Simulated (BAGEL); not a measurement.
# RI-MP2/6-31G(d) (density fitting with cc-pvqz-jkfit, spherical functions) run of CH7GaSi (SMILES [CH3][GaH][SiH3])

What is the energy change on altering one bond length of CH7GaSi at RI-MP2/6-31G* (density fitting with cc-pvqz-jkfit, spherical functions)? 

The results are computed with BAGEL 1.2.2.

3 further runs of the same task are left out: 3 that didn't finish.

## 1. The structure to begin with

The species is CH7GaSi (10 atoms), meant as a singlet with charge 0. As SMILES, `[CH3][GaH][SiH3]`. Geometry: relaxed at PBE0-D4/def2-TZVP.

Bond lengths: C1–Ga2 1.971 Å, Ga2–Si3 2.419 Å, C1–H4 1.090 Å, C1–H5 1.094 Å, C1–H6 1.093 Å, Ga2–H7 1.578 Å, Si3–H8 1.492 Å, Si3–H9 1.489 Å, Si3–H10 1.492 Å. Some angles: C1–Ga2–Si3 120.8°, C1–Ga2–H7 118.1°, Si3–Ga2–H7 121.0°, Ga2–C1–H4 113.1°, Ga2–C1–H5 109.2°, Ga2–C1–H6 110.1°, Ga2–Si3–H8 110.2°, Ga2–Si3–H9 114.2°, Ga2–Si3–H10 110.2°, H4–C1–H5 108.5°.

## 2. The energy at RI-MP2/6-31G(d) (density fitting with cc-pvqz-jkfit, spherical functions)

mp2.json reads:

```json
{ "bagel" : [

{
  "title" : "molecule",
  "basis" : "6-31gs.json",
  "df_basis" : "cc-pvqz-jkfit",
  "angstrom" : "true",
  "geometry" : [
    { "atom" : "C", "xyz" : [   -1.123300,    1.394100,   -0.619200 ] },
    { "atom" : "Ga", "xyz" : [    0.561500,    0.659300,    0.093300 ] },
    { "atom" : "Si", "xyz" : [    0.786700,   -1.705300,    0.550700 ] },
    { "atom" : "H", "xyz" : [   -1.924300,    0.656600,   -0.670400 ] },
    { "atom" : "H", "xyz" : [   -0.947000,    1.785400,   -1.626000 ] },
    { "atom" : "H", "xyz" : [   -1.454200,    2.236500,   -0.005700 ] },
    { "atom" : "H", "xyz" : [    1.759600,    1.654600,    0.346000 ] },
    { "atom" : "H", "xyz" : [    0.531000,   -2.496200,   -0.688800 ] },
    { "atom" : "H", "xyz" : [    2.125000,   -2.100900,    1.069700 ] },
    { "atom" : "H", "xyz" : [   -0.231700,   -2.135100,    1.553300 ] }
  ]
},
{ "title" : "hf" },
{ "title" : "mp2", "ncore" : 15 }

]}
```

The basis set 6-31G* is read from a file made from the Basis Set Exchange's data (not shown).

Launch:

```sh
BAGEL_NUM_THREADS=1 BAGEL mp2.json > mp2.out
```

Standard output:

```text
* using 1 threads per process

  ===============================================================
  ===============================================================

  *** Geometry ***

  { "atom" : "C", "xyz" : [     -2.122729,      2.634467,     -1.170118 ] },
  { "atom" : "Ga", "xyz" : [      1.061081,      1.245896,      0.176311 ] },
  { "atom" : "Si", "xyz" : [      1.486648,     -3.222550,      1.040672 ] },
  { "atom" : "H", "xyz" : [     -3.636400,      1.240794,     -1.266872 ] },
  { "atom" : "H", "xyz" : [     -1.789571,      3.373917,     -3.072695 ] },
  { "atom" : "H", "xyz" : [     -2.748040,      4.226372,     -0.010771 ] },
  { "atom" : "H", "xyz" : [      3.325162,      3.126741,      0.653845 ] },
  { "atom" : "H", "xyz" : [      1.003445,     -4.717134,     -1.301643 ] },
  { "atom" : "H", "xyz" : [      4.015668,     -3.970126,      2.021440 ] },
  { "atom" : "H", "xyz" : [     -0.437850,     -4.034754,      2.935312 ] },

  Number of auxiliary basis functions:      829

  Since a DF basis is specified, we compute 2- and 3-index integrals:
    o Being stored without compression. Storage requirement is 0.040 GB

  Number of basis functions:       78
  Number of electrons      :       58

    * METHOD: MOLECULE                             1.15

  *** RHF ***

  === Nuclear Repulsion ===
   238.5830285650

      * DIIS with orbital gradients will be used.

  === RHF iteration (6-31gs.json) ===
      0      -2253.70499994          0.01223765           0.19
      1      -2253.78450767          0.00594796           0.21
      2      -2253.80009246          0.00145657           0.19
      3      -2253.80150555          0.00048346           0.23
      4      -2253.80160629          0.00008215           0.18
      5      -2253.80161243          0.00001956           0.18
      6      -2253.80161290          0.00000477           0.18
      7      -2253.80161293          0.00000120           0.20
      8      -2253.80161293          0.00000031           0.18
      9      -2253.80161293          0.00000014           0.18
     10      -2253.80161293          0.00000004           0.20
     11      -2253.80161293          0.00000002           0.19
     12      -2253.80161293          0.00000000           0.18
    * SCF iteration converged.

    * Permanent dipole moment:
           (    0.186522,    -0.266553,     0.107832) a.u.

    * METHOD: HF                                   3.00

  *** RHF ***

  === Nuclear Repulsion ===
   238.5830285650

      * DIIS with orbital gradients will be used.

  === RHF iteration (6-31gs.json) ===
      0      -2253.80161293          0.00000000           0.18
    * SCF iteration converged.

    * Permanent dipole moment:
           (    0.186522,    -0.266553,     0.107832) a.u.

  === DF-MP2 calculation ===

    * freezing 15 orbitals
    * 3-index integral transformation done
    * assembly done

      MP2 correlation energy:   -0.4502055343      0.08

      MP2 total energy:       -2254.2518184613

    * METHOD: MP2                                  0.47

  ===============================================================
```

Wall time 5.1 s (1 thread of Intel Xeon Platinum 8259CL at 2.50GHz (Skylake/Cascade Lake), shared host); peak memory 0.18 GiB.

## 3. The distorted shape at the same level

input.json reads:

```json
{ "bagel" : [

{
  "title" : "molecule",
  "basis" : "6-31gs.json",
  "df_basis" : "cc-pvqz-jkfit",
  "angstrom" : true,
  "geometry" : [
    { "atom" : "C", "xyz" : [      -1.024034,       1.141391,      -0.803242 ] },
    { "atom" : "Ga", "xyz" : [       0.660766,       0.406591,      -0.090742 ] },
    { "atom" : "Si", "xyz" : [       0.885966,      -1.958009,       0.366658 ] },
    { "atom" : "H", "xyz" : [      -1.825034,       0.403891,      -0.854442 ] },
    { "atom" : "H", "xyz" : [      -0.847734,       1.532691,      -1.810042 ] },
    { "atom" : "H", "xyz" : [      -1.454200,       2.236500,      -0.005700 ] },
    { "atom" : "H", "xyz" : [       1.858866,       1.401891,       0.161958 ] },
    { "atom" : "H", "xyz" : [       0.630266,      -2.748909,      -0.872842 ] },
    { "atom" : "H", "xyz" : [       2.224266,      -2.353609,       0.885658 ] },
    { "atom" : "H", "xyz" : [      -0.132434,      -2.387809,       1.369258 ] }
  ]
},

{ "title" : "hf" },

{ "title" : "mp2", "ncore" : 15 }

]}
```

The basis set 6-31G* is read from a file made from the Basis Set Exchange's data (not shown).

Launch:

```sh
BAGEL_NUM_THREADS=1 BAGEL input.json > input.out
```

Standard output:

```text
* using 1 threads per process

  ===============================================================
  ===============================================================

  *** Geometry ***

  { "atom" : "C", "xyz" : [     -1.935144,      2.156916,     -1.517907 ] },
  { "atom" : "Ga", "xyz" : [      1.248667,      0.768346,     -0.171478 ] },
  { "atom" : "Si", "xyz" : [      1.674233,     -3.700101,      0.692883 ] },
  { "atom" : "H", "xyz" : [     -3.448814,      0.763243,     -1.614661 ] },
  { "atom" : "H", "xyz" : [     -1.601985,      2.896366,     -3.420484 ] },
  { "atom" : "H", "xyz" : [     -2.748040,      4.226372,     -0.010771 ] },
  { "atom" : "H", "xyz" : [      3.512748,      2.649190,      0.306056 ] },
  { "atom" : "H", "xyz" : [      1.191030,     -5.194685,     -1.649432 ] },
  { "atom" : "H", "xyz" : [      4.203254,     -4.447676,      1.673651 ] },
  { "atom" : "H", "xyz" : [     -0.250264,     -4.512305,      2.587523 ] },

  Number of auxiliary basis functions:      829

  Since a DF basis is specified, we compute 2- and 3-index integrals:
    o Being stored without compression. Storage requirement is 0.040 GB

  Number of basis functions:       78
  Number of electrons      :       58

    * METHOD: MOLECULE                             1.22

  *** RHF ***

  === Nuclear Repulsion ===
   237.1868728832

      * DIIS with orbital gradients will be used.

  === RHF iteration (6-31gs.json) ===
      0      -2253.67080610          0.01168116           0.19
      1      -2253.74388456          0.00575012           0.18
      2      -2253.75865488          0.00149399           0.18
      3      -2253.76016282          0.00041157           0.23
      4      -2253.76023825          0.00008430           0.18
      5      -2253.76024415          0.00002041           0.18
      6      -2253.76024465          0.00000495           0.18
      7      -2253.76024469          0.00000145           0.18
      8      -2253.76024469          0.00000059           0.18
      9      -2253.76024469          0.00000026           0.18
     10      -2253.76024469          0.00000009           0.18
     11      -2253.76024469          0.00000004           0.19
     12      -2253.76024469          0.00000001           0.18
    * SCF iteration converged.

    * Permanent dipole moment:
           (    0.120465,    -0.130022,     0.180622) a.u.

    * METHOD: HF                                   2.88

  *** RHF ***

  === Nuclear Repulsion ===
   237.1868728832

      * DIIS with orbital gradients will be used.

  === RHF iteration (6-31gs.json) ===
      0      -2253.76024469          0.00000000           0.18
    * SCF iteration converged.

    * Permanent dipole moment:
           (    0.120465,    -0.130022,     0.180622) a.u.

  === DF-MP2 calculation ===

    * freezing 15 orbitals
    * 3-index integral transformation done
    * assembly done

      MP2 correlation energy:   -0.4534368764      0.07

      MP2 total energy:       -2254.2136815713

    * METHOD: MP2                                  0.46

  ===============================================================
```

It took 5.1 s on 1 thread of Intel Xeon Platinum 8259CL at 2.50GHz (Skylake/Cascade Lake), shared host; peak memory 0.18 GiB.

## 4. What came out

Level: RI-MP2/6-31G* (density fitting with cc-pvqz-jkfit, spherical functions), 15 core orbitals frozen.

```
                                                         quantity           value
                                        first shape: total energy  -2254.25182 Eh
        first shape: correlation energy (15 core orbitals frozen)      -450.2 mEh
                                    distorted shape: total energy  -2254.21368 Eh
    distorted shape: correlation energy (15 core orbitals frozen)      -453.4 mEh
energy change with the C1–H6 bond stretched from 1.093 to 1.421 Å        1.038 eV
```

In words: With the C1–H6 bond stretched from 1.093 to 1.421 Å the energy rises by 1.04 eV (24 kcal/mol). The first shape isn't relaxed at this level, so the change isn't measured from a minimum.
